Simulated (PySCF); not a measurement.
# NiI5 (-3): ligand-field states, part 2 of 2

PySCF 2.14.0. Atoms count from 0.

## Step 5: Ligand-field states: state-averaged CASSCF (apical angle at 105°) in water

What the job is given:

```
{"job": {"kind": "lf", "basis": {"metal": "x2c-TZVPall", "ligand": "x2c-SVPall"}, "nevpt": true, "solvent": "water", "reuse": true}, "charge": -3, "metal": "Ni", "open_shell": "d8"}
Ni     0.000000     0.000000     0.000000
I      0.000000     0.000000     2.690000
I      2.598340     0.000000    -0.696223
I     -2.598340     0.000000    -0.696223
I      0.000000     2.598340    -0.696223
I     -0.000000    -2.598340    -0.696223
```

Level: state-averaged CASSCF of the metal d shell, SC-NEVPT2 on the averaged canonical orbitals, state-interaction spin-orbit coupling.

Log:

```text
basis functions 228, electrons 296, active (8e, 5o)
start from the orbitals of the previous structure
stage 1: DIIS on the effective Fock matrix, level shift 0.30
cycle   1  E = -37076.6366266660  dE = -3.708e+04  max|g| = 2.156e+00
cycle   2  E = -37079.5041493015  dE = -2.868e+00  max|g| = 5.119e-01
cycle   3  E = -37079.9251684074  dE = -4.210e-01  max|g| = 2.323e-01
cycle   4  E = -37079.8302936486  dE =  9.487e-02  max|g| = 3.006e-01
cycle   5  E = -37079.7741458898  dE =  5.615e-02  max|g| = 2.318e-01
cycle   6  E = -37079.7969613292  dE = -2.282e-02  max|g| = 1.617e-01
cycle   7  E = -37079.8094598031  dE = -1.250e-02  max|g| = 1.496e-01
cycle   8  E = -37079.8287852545  dE = -1.933e-02  max|g| = 1.342e-01
cycle   9  E = -37079.8664709665  dE = -3.769e-02  max|g| = 1.266e-01
cycle  10  E = -37079.8926629591  dE = -2.619e-02  max|g| = 1.253e-01
cycle  11  E = -37079.9027466929  dE = -1.008e-02  max|g| = 1.254e-01
cycle  12  E = -37079.8857842787  dE =  1.696e-02  max|g| = 1.348e-01
cycle  13  E = -37079.8230532699  dE =  6.273e-02  max|g| = 1.637e-01
cycle  14  E = -37079.7897105771  dE =  3.334e-02  max|g| = 2.315e-01
cycle  15  E = -37079.8696803924  dE = -7.997e-02  max|g| = 1.041e-01
stage 2: quasi-Newton rotations from the point of smallest gradient
cycle  17  E = -37079.9225773144  dE = -5.290e-02  max|g| = 2.226e-01
cycle  18  E = -37079.9318756321  dE = -9.298e-03  max|g| = 1.848e-01
cycle  20  E = -37079.9591215087  dE = -2.725e-02  max|g| = 2.619e-01
cycle  21  E = -37080.0131407525  dE = -5.402e-02  max|g| = 8.557e-02
cycle  23  E = -37080.0541415327  dE = -4.100e-02  max|g| = 5.547e-02
cycle  24  E = -37080.0554431020  dE = -1.302e-03  max|g| = 3.802e-02
cycle  26  E = -37080.0608743277  dE = -5.431e-03  max|g| = 2.016e-02
cycle  27  E = -37080.0609826705  dE = -1.083e-04  max|g| = 4.310e-03
cycle  28  E = -37080.0609919490  dE = -9.279e-06  max|g| = 3.597e-03
cycle  29  E = -37080.0609953417  dE = -3.393e-06  max|g| = 5.181e-04
cycle  30  E = -37080.0609955671  dE = -2.254e-07  max|g| = 9.121e-05
cycle  31  E = -37080.0609955826  dE = -1.552e-08  max|g| = 3.344e-05
cycle  32  E = -37080.0609955859  dE = -3.340e-09  max|g| = 1.359e-05
cycle  33  E = -37080.0609955862  dE = -2.474e-10  max|g| = 5.402e-06
converged average energy = -37080.0609955862

 mult deg   label        CASSCF/cm-1   NEVPT2/cm-1
   3   1   3B1                 0.0           0.0
   3   2   3E               1650.6        3037.1
   3   1   3A2              4259.7        7696.5
   3   1   3B2              4250.0        7959.4
   3   2   3E               5058.6        9377.0
   1   1   1A1             16213.9       13628.5
   1   1   1B1             16852.4       15338.7
   1   2   1E              18272.9       18106.9
   3   1   3A2             20834.5       20005.7
   1   1   1B2             20245.7       21962.2
   3   2   3E              22660.6       22885.3
   1   1   1A2             25194.1       24155.4
   1   1   1A1             26098.1       26234.4
   1   2   1E              27332.4       27893.3
   1   1   1B1             27967.8       29123.1
   1   1   1A1             28704.3       30151.5
   1   2   1E              28999.3       30648.5
   1   1   1B2             29251.5       31002.3
   1   1   1A1             63379.5       57039.5

spin-orbit levels / cm-1
      0.00  x1  3B1 0.95 3E 0.05
     42.72  x2  3B1 0.96 3E 0.03
   2691.70  x1  3E 0.98
   2777.91  x1  3E 0.99
   3280.01  x2  3E 0.96 3B1 0.03
   3558.85  x1  3E 0.99
   3750.97  x1  3E 0.94 3B1 0.05
   7527.17  x1  3A2 0.82 3E 0.17
   7667.79  x1  3A2 0.63 3B2 0.21 3E 0.15
   7667.85  x1  3A2 0.63 3B2 0.21 3E 0.15
   7797.28  x1  3B2 0.85 3E 0.14
   8090.67  x1  3B2 0.68 3A2 0.29
   8090.74  x1  3B2 0.68 3A2 0.29
   9398.93  x1  3E 0.99
   9677.39  x1  3E 0.81 3A2 0.15
   9857.91  x1  3E 0.99
   9915.30  x2  3E 0.83 3B2 0.10 3A2 0.06
  10105.71  x1  3E 0.84 3B2 0.14
  13911.01  x1  1A1 0.96
  15607.34  x1  1B1 0.97
  18091.41  x2  1E 0.88 3A2 0.09
  20209.26  x1  3A2 0.98
  20413.28  x2  3A2 0.90 1E 0.10
  21492.38  x1  1B2 0.64 3E 0.36
  22868.01  x1  3E 0.99
  23182.41  x1  3E 0.98
  23182.42  x1  3E 0.98
  23390.47  x1  3E 1.00
  23394.59  x1  3E 0.98
  23515.93  x1  3E 0.64 1B2 0.36
```

It took 98 s on 1 thread of Arm Neoverse V1, shared host; peak memory 0.8 GiB.

Key values:

```csv
quantity,value
spin-orbit constant ζ,607 cm⁻¹
```

Powder susceptibility:

```csv
T (K),χT (cm³ K/mol),μ(eff)
2,0.111,0.94
20,1.022,2.86
100,1.582,3.56
300,1.686,3.67
```

## Step 6: Ligand-field states: state-averaged CASSCF (apical angle at 110°) in water

What the job is given:

```
{"job": {"kind": "lf", "basis": {"metal": "x2c-TZVPall", "ligand": "x2c-SVPall"}, "nevpt": true, "solvent": "water", "reuse": true}, "charge": -3, "metal": "Ni", "open_shell": "d8"}
Ni     0.000000     0.000000     0.000000
I      0.000000     0.000000     2.690000
I      2.527773     0.000000    -0.920034
I     -2.527773     0.000000    -0.920034
I      0.000000     2.527773    -0.920034
I     -0.000000    -2.527773    -0.920034
```

Level: state-averaged CASSCF of the metal d shell, SC-NEVPT2 on the averaged canonical orbitals, state-interaction spin-orbit coupling.

Log:

```text
basis functions 228, electrons 296, active (8e, 5o)
start from the orbitals of the previous structure
stage 1: DIIS on the effective Fock matrix, level shift 0.30
cycle   1  E = -37078.7980736971  dE = -3.708e+04  max|g| = 1.201e+00
cycle   2  E = -37079.8674930090  dE = -1.069e+00  max|g| = 5.287e-01
cycle   3  E = -37079.8050210202  dE =  6.247e-02  max|g| = 2.334e-01
cycle   4  E = -37079.8906969892  dE = -8.568e-02  max|g| = 1.268e-01
cycle   5  E = -37080.0069094494  dE = -1.162e-01  max|g| = 2.220e-01
cycle   6  E = -37080.0052816784  dE =  1.628e-03  max|g| = 1.040e-01
cycle   7  E = -37079.9429824622  dE =  6.230e-02  max|g| = 1.207e-01
cycle   8  E = -37079.7908597352  dE =  1.521e-01  max|g| = 2.691e-01
cycle   9  E = -37079.6063986185  dE =  1.845e-01  max|g| = 4.598e-01
cycle  10  E = -37079.5622690294  dE =  4.413e-02  max|g| = 5.188e-01
cycle  11  E = -37079.5269676876  dE =  3.530e-02  max|g| = 5.705e-01
cycle  12  E = -37079.4890321062  dE =  3.794e-02  max|g| = 6.225e-01
cycle  13  E = -37079.5279349789  dE = -3.890e-02  max|g| = 5.890e-01
cycle  14  E = -37079.5601893369  dE = -3.225e-02  max|g| = 5.476e-01
cycle  15  E = -37079.5684542977  dE = -8.265e-03  max|g| = 6.383e-01
stage 2: quasi-Newton rotations from the point of smallest gradient
cycle  17  E = -37080.0414371722  dE = -3.616e-02  max|g| = 1.227e-01
cycle  18  E = -37080.0452654995  dE = -3.828e-03  max|g| = 4.807e-02
cycle  19  E = -37080.0461379144  dE = -8.724e-04  max|g| = 2.574e-03
cycle  20  E = -37080.0461595600  dE = -2.165e-05  max|g| = 9.562e-04
cycle  21  E = -37080.0461620963  dE = -2.536e-06  max|g| = 2.032e-04
cycle  22  E = -37080.0461622972  dE = -2.009e-07  max|g| = 4.853e-05
cycle  23  E = -37080.0461623070  dE = -9.786e-09  max|g| = 2.091e-05
cycle  24  E = -37080.0461623079  dE = -9.459e-10  max|g| = 5.409e-06
converged average energy = -37080.0461623079

 mult deg   label        CASSCF/cm-1   NEVPT2/cm-1
   3   1   3B1                 0.0           0.0
   3   2   3E               1296.4        2358.7
   3   1   3A2              3669.6        6727.6
   3   1   3B2              4086.9        7776.4
   3   2   3E               4569.3        8572.8
   1   1   1A1             16170.3       13566.3
   1   1   1B1             16709.5       15194.1
   1   2   1E              17865.2       17393.3
   3   1   3A2             20581.3       19448.5
   1   1   1B2             19844.0       21345.2
   3   2   3E              22186.5       22118.1
   1   1   1A2             25176.6       24030.2
   1   1   1A1             26007.0       26041.5
   1   2   1E              26872.7       27104.2
   1   1   1B1             27259.4       27833.4
   1   1   1A1             28250.3       29427.2
   1   2   1E              28498.6       29839.7
   1   1   1B2             28652.0       30021.1
   1   1   1A1             62927.4       56236.7

spin-orbit levels / cm-1
      0.00  x1  3B1 0.93 3E 0.07
     55.51  x2  3B1 0.94 3E 0.05
   2048.65  x1  3E 0.98
   2137.77  x1  3E 0.99
   2666.03  x2  3E 0.94 3B1 0.05
   2923.65  x1  3E 0.99
   3154.13  x1  3E 0.92 3B1 0.07
   6633.64  x1  3A2 0.83 3E 0.15
   6827.80  x2  3A2 0.86 3E 0.10
   7546.84  x1  3B2 0.77 3E 0.22
   7790.39  x2  3B2 0.78 3E 0.14 3A2 0.08
   8635.50  x1  3E 0.99
   8906.67  x1  3E 0.83 3A2 0.14
   9100.39  x1  3E 0.99
   9226.79  x2  3E 0.76 3B2 0.19 3A2 0.05
   9462.10  x1  3E 0.75 3B2 0.22
  13856.66  x1  1A1 0.96
  15487.78  x1  1B1 0.97
  17437.14  x2  1E 0.89 3A2 0.08
  19700.20  x1  3A2 0.97
  19878.96  x2  3A2 0.91 1E 0.09
  20867.11  x1  1B2 0.61 3E 0.39
  22149.89  x1  3E 0.99
  22460.15  x2  3E 0.98
  22667.17  x1  3E 1.00
  22678.14  x1  3E 0.98
  22838.13  x1  3E 0.61 1B2 0.39
  24298.26  x1  1A2 1.00
  26331.84  x1  1A1 1.00
  27378.51  x2  1E 1.00
```

It took 75 s on 1 thread of Arm Neoverse V1, shared host; peak memory 0.8 GiB.

From this job:

```csv
quantity,value
spin-orbit constant ζ,607 cm⁻¹
```

Powder susceptibility:

```csv
T (K),χT (cm³ K/mol),μ(eff)
2,0.094,0.87
20,0.910,2.70
100,1.687,3.67
300,1.823,3.82
```

## Step 7: Ligand field across the series

From the NEVPT2 states (cm⁻¹; the spread is that of the fitted one-electron ligand-field levels):

```csv
step,setting,ground state,next state,orbital spread,Racah B,ζ,"μ(eff), 300 K"
2,as given,3B1,3E at 3673,7038,1073,607,3.57
3,apical angle at 90,3B1,3E at 4764,7218,1081,609,3.45
4,apical angle at 95,3B1,3E at 4252,7155,1078,608,3.50
5,apical angle at 105,3B1,3E at 3037,6890,1068,607,3.67
6,apical angle at 110,3B1,3E at 2359,6725,1062,607,3.82
```

## Step 8: Results

What follows sums up all 2 parts.

| quantity | value |
| --- | --- |
| spin-orbit constant ζ (step 2, state-averaged CASSCF in water) | 607 cm⁻¹ |
| ground multiplicity, μ(eff) at 300 K (step 2, 5 donors at 2.69 Å) | 3, 3.57 μB |
| ground multiplicity, μ(eff) at 300 K (step 3, 5 donors at 2.69 Å) | 3, 3.45 μB |
| ground multiplicity, μ(eff) at 300 K (step 4, 5 donors at 2.69 Å) | 3, 3.50 μB |
| ground multiplicity, μ(eff) at 300 K (step 5, 5 donors at 2.69 Å) | 3, 3.67 μB |
| ground multiplicity, μ(eff) at 300 K (step 6, 5 donors at 2.69 Å) | 3, 3.82 μB |

In words: In step 2, χT goes from 0.13 at 2 K to 1.60 cm³ K/mol at 300 K, as higher levels fill or mix in. The spread of the ligand-field levels runs from 6725 cm⁻¹ (apical angle at 110) to 7218 cm⁻¹ (apical angle at 90); μ(eff) at 300 K: 3.45 to 3.82 μB.
